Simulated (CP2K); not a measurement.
# B3LYP/def2-TZVPP run of GeF2 (SMILES [F][Ge][F])

Aim: the vertical singlet–triplet gap of GeF2 at B3LYP/def2-TZVPP, from 2 runs. 

The calculation is run with CP2K 2026.2.

1 further run of the same task is left out (set aside as unsound or not needed).

**1. Starting point**

GeF2: 3 atoms, total charge 0, spin state singlet. As SMILES, `[F][Ge][F]`. The shape is that of a PBE0-D4/def2-TZVP optimisation.

Bond lengths: F1–Ge2 1.745 Å, Ge2–F3 1.745 Å. Angles: F1–Ge2–F3 97.2°.

**2. The energy at B3LYP/def2-TZVPP**

molecule.xyz reads:

```xyz
3

F     -0.675900    -1.101800    -0.497500
Ge     0.637500    -0.295200     0.320200
F      0.027600     1.332100     0.164100
```

run.inp reads:

```
&FORCE_EVAL
    METHOD QS
    &DFT
        BASIS_SET_FILE_NAME ./def2_tzvpp.basis
        POTENTIAL_FILE_NAME POTENTIAL
        &QS
            METHOD GAPW
            EPS_DEFAULT 1.0E-10
        &END QS
        &MGRID
            CUTOFF 280
            REL_CUTOFF 50
            NGRIDS 4
        &END MGRID
        &POISSON
            PERIODIC NONE
            POISSON_SOLVER MULTIPOLE
        &END POISSON
        &SCF
            SCF_GUESS ATOMIC
            EPS_SCF 1.0E-07
            MAX_SCF 100
            ADDED_MOS 3
            &DIAGONALIZATION
                ALGORITHM STANDARD
            &END DIAGONALIZATION
            &MIXING
                METHOD DIRECT_P_MIXING
                ALPHA 0.4
            &END MIXING
        &END SCF
        &XC
            &XC_FUNCTIONAL
                &HYB_GGA_XC_B3LYP
                &END HYB_GGA_XC_B3LYP
            &END XC_FUNCTIONAL
            &HF
                FRACTION 0.2
                &SCREENING
                    EPS_SCHWARZ 1.0E-10
                &END SCREENING
                &MEMORY
                    MAX_MEMORY 1050
                &END MEMORY
            &END HF
        &END XC
        &PRINT
            &MOMENTS
                PERIODIC F
                REFERENCE COM
                MAX_MOMENT 1
            &END MOMENTS
            &MO ON
                ENERGIES T
                OCCUPATION_NUMBERS T
                NDIGITS 6
                &EACH
                    QS_SCF 0
                &END EACH
                ADD_LAST NUMERIC
            &END MO
            &LOWDIN ON
            &END LOWDIN
            &HIRSHFELD OFF
            &END HIRSHFELD
            &MO_MOLDEN ON
                NDIGITS 8
            &END MO_MOLDEN
        &END PRINT
    &END DFT
    &SUBSYS
        &CELL
            ABC 8.3 9.4 7.8
            PERIODIC NONE
        &END CELL
        &TOPOLOGY
            COORD_FILE_NAME molecule.xyz
            COORD_FILE_FORMAT XYZ
            &CENTER_COORDINATES
            &END CENTER_COORDINATES
        &END TOPOLOGY
        &KIND F
            BASIS_SET def2-TZVPP
            POTENTIAL ALL
            LEBEDEV_GRID 194
            RADIAL_GRID 100
        &END KIND
        &KIND Ge
            BASIS_SET def2-TZVPP
            POTENTIAL ALL
            LEBEDEV_GRID 194
            RADIAL_GRID 100
        &END KIND
    &END SUBSYS
&END FORCE_EVAL
&GLOBAL
    PROJECT_NAME run
    RUN_TYPE ENERGY
    PRINT_LEVEL MEDIUM
&END GLOBAL
```

Started as:

```sh
$ OMP_NUM_THREADS=1 cp2k.psmp -i run.inp -o run.out
```

Log:

```text
CP2K| version string:                                       CP2K version 2026.2
[...]
 GLOBAL| Method name                                                        CP2K
[...]
 GLOBAL| Run type                                                         ENERGY
[...]
 DFT| Spin restricted Kohn-Sham (RKS) calculation                            RKS
 DFT| Multiplicity                                                             1
[...]
 DFT| Charge                                                                   0
[...]
 FUNCTIONAL| HYB_GGA_XC_B3LYP:
[...]
 QS| Method:                                                                GAPW
[...]
 QS| Density cutoff [a.u.]:                                                140.0
[...]
 QS| Relative density cutoff [a.u.]:                                        25.0
[...]
                             - Atoms:                                          3
[...]
                             - Spherical basis functions:                    110
[...]
 Number of electrons:                                                         50
[...]
     1 P_Mix/Diag. 0.40E+00   10.7     0.25930629     -2276.9196888741 -2.28E+03
[...]
    16 DIIS/Diag.  0.13E-06    1.5     0.00000003     -2276.9131155143 -4.09E-12
  *** SCF run converged in    16 steps ***
[...]
  Overlap energy of the core charge distribution:               0.00000264355812
  Self energy of the core charge distribution:               -744.06208821487644
  Core Hamiltonian energy:                                  -1713.33098383561082
  Hartree energy:                                              78.36307571588679
  Exchange-correlation energy:                                -15.37037316653685
  Hartree-Fock Exchange energy:                               -19.50932240276927
[...]
                     Mulliken Population Analysis
 #  Atom  Element  Kind  Atomic population                           Net charge
       1     F        1          9.363487                             -0.363487
       2     Ge       2         31.272754                              0.727246
       3     F        1          9.363759                             -0.363759
 # Total charge                             50.000000                  0.000000
[...]
  Dipole moment [Debye]
    X=  0.2112233E+01 Y= -0.9193651E+00 Z=  0.1069309E+01  Total=      2.5397211
 ENERGY| Total FORCE_EVAL ( QS ) energy [hartree]          -2276.913115514329093
[...]
```

Run time: 34 s. Hardware: 1 thread of Arm Neoverse V1, shared host; peak memory 0.57 GiB.

**3. The triplet, same level**

run.inp reads:

```
&FORCE_EVAL
  METHOD Quickstep
  &DFT
    BASIS_SET_FILE_NAME ./def2_tzvpp.basis
    POTENTIAL_FILE_NAME POTENTIAL
    MULTIPLICITY 3
    LSD T
    &QS
      METHOD GAPW
      EPS_DEFAULT 1.0E-10
    &END QS
    &MGRID
      CUTOFF 280
      REL_CUTOFF 50
      NGRIDS 4
    &END MGRID
    &POISSON
      PERIODIC NONE
      POISSON_SOLVER MULTIPOLE
    &END POISSON
    # SCF settings
    &SCF
      SCF_GUESS ATOMIC
      EPS_SCF 1.0E-06
      MAX_SCF 30
      &OT
        MINIMIZER CG
        PRECONDITIONER FULL_ALL
      &END OT
      &OUTER_SCF
        EPS_SCF 1.0E-06
        MAX_SCF 5
      &END OUTER_SCF
    &END SCF
    # exchange and correlation
    &XC
      &XC_FUNCTIONAL
        &HYB_GGA_XC_B3LYP
        &END HYB_GGA_XC_B3LYP
      &END XC_FUNCTIONAL
      &HF
        FRACTION 0.2
        &SCREENING
          EPS_SCHWARZ 1.0E-10
        &END SCREENING
        &MEMORY
          MAX_MEMORY 1050
        &END MEMORY
      &END HF
    &END XC
    &PRINT
      &MOMENTS
        PERIODIC F
        REFERENCE COM
        MAX_MOMENT 1
      &END MOMENTS
      &MO_CUBES
        NLUMO 1
        NHOMO -1
        WRITE_CUBE F
      &END MO_CUBES
      &LOWDIN ON
      &END LOWDIN
      &HIRSHFELD OFF
      &END HIRSHFELD
    &END PRINT
  &END DFT
  &SUBSYS
    &CELL
      ABC 8.3 9.4 7.8
      PERIODIC NONE
    &END CELL
    &COORD
      F     -0.675900    -1.101800    -0.497500
      Ge     0.637500    -0.295200     0.320200
      F      0.027600     1.332100     0.164100
    &END COORD
    &TOPOLOGY
      &CENTER_COORDINATES
      &END CENTER_COORDINATES
    &END TOPOLOGY
    &KIND F
      BASIS_SET def2-TZVPP
      POTENTIAL ALL
      LEBEDEV_GRID 194
      RADIAL_GRID 100
    &END KIND
    &KIND Ge
      BASIS_SET def2-TZVPP
      POTENTIAL ALL
      LEBEDEV_GRID 194
      RADIAL_GRID 100
    &END KIND
  &END SUBSYS
&END FORCE_EVAL

&GLOBAL
  PROJECT_NAME run
  RUN_TYPE ENERGY
  PRINT_LEVEL MEDIUM
&END GLOBAL
```

Started as:

```sh
$ OMP_NUM_THREADS=1 cp2k.psmp run.inp > run.out
```

Log:

```text
CP2K| version string:                                       CP2K version 2026.2
[...]
 GLOBAL| Method name                                                        CP2K
[...]
 GLOBAL| Run type                                                         ENERGY
[...]
 DFT| Spin unrestricted (spin-polarized) Kohn-Sham calculation               UKS
 DFT| Multiplicity                                                             3
[...]
 DFT| Charge                                                                   0
[...]
 FUNCTIONAL| HYB_GGA_XC_B3LYP:
[...]
 QS| Method:                                                                GAPW
[...]
 QS| Density cutoff [a.u.]:                                                140.0
[...]
 QS| Relative density cutoff [a.u.]:                                        25.0
[...]
                             - Atoms:                                          3
[...]
                             - Spherical basis functions:                    110
[...]
 Number of electrons:                                                         26
[...]
     1 OT CG       0.15E+00   11.9     0.32002293     -2163.9696887484 -2.16E+03
[...]
    12 OT CG       0.19E+00    2.7     0.00000090     -2276.7728330946 -9.03E-10
  *** SCF run converged in    12 steps ***
[...]
  Overlap energy of the core charge distribution:               0.00000264355812
  Self energy of the core charge distribution:               -744.06208821487644
  Core Hamiltonian energy:                                  -1713.35166481096599
  Hartree energy:                                              78.53131304388437
  Exchange-correlation energy:                                -15.30476624735734
  Hartree-Fock Exchange energy:                               -19.50931595935188
[...]
                     Mulliken Population Analysis
 #  Atom  Element  Kind  Atomic population (alpha,beta) Net charge  Spin moment
       1     F        1         4.738251     4.567221    -0.305471     0.171030
       2     Ge       2        16.523171    14.864726     0.612102     1.658445
       3     F        1         4.738578     4.568053    -0.306631     0.170525
 # Total charge and spin       26.000000    24.000000     0.000000     2.000000
[...]
  Dipole moment [Debye]
    X=  0.2114208E+01 Y= -0.9211668E+00 Z=  0.1073710E+01  Total=      2.5438706
[...]
 WARNING : did not converge in ot_eigensolver
 number of iterations          299  exceeded maximum
 current gradient / target gradient   3.2511099384749555E-004  /    1.0000000000000001E-005
[...]
 WARNING : did not converge in ot_eigensolver
 number of iterations          299  exceeded maximum
 current gradient / target gradient   1.0537497305206253E-004  /    1.0000000000000001E-005
[...]
 HOMO - LUMO gap [eV] :    4.428539
 ENERGY| Total FORCE_EVAL ( QS ) energy [hartree]          -2276.772833094593807
[...]
```

It took 3.2 min on 1 thread of Arm Neoverse V1, shared host; peak memory 0.66 GiB.

**4. Results**

Level: B3LYP/def2-TZVPP.

```
                                        quantity           value
                           singlet: total energy  -2276.91312 Eh
                          singlet: dipole moment          2.54 D
                            singlet: HOMO energy        -8.73 eV
                            singlet: LUMO energy        -2.78 eV
                          singlet: HOMO–LUMO gap         5.95 eV
                           triplet: total energy  -2276.77283 Eh
                          triplet: dipole moment          2.54 D
     triplet: HOMO energy (highest over α and β)        -5.08 eV
                                   triplet: ⟨S²⟩           2.003
vertical energy of the triplet above the singlet        3.817 eV
```

At this shape the triplet lies 3.82 eV (88 kcal/mol) above the singlet.
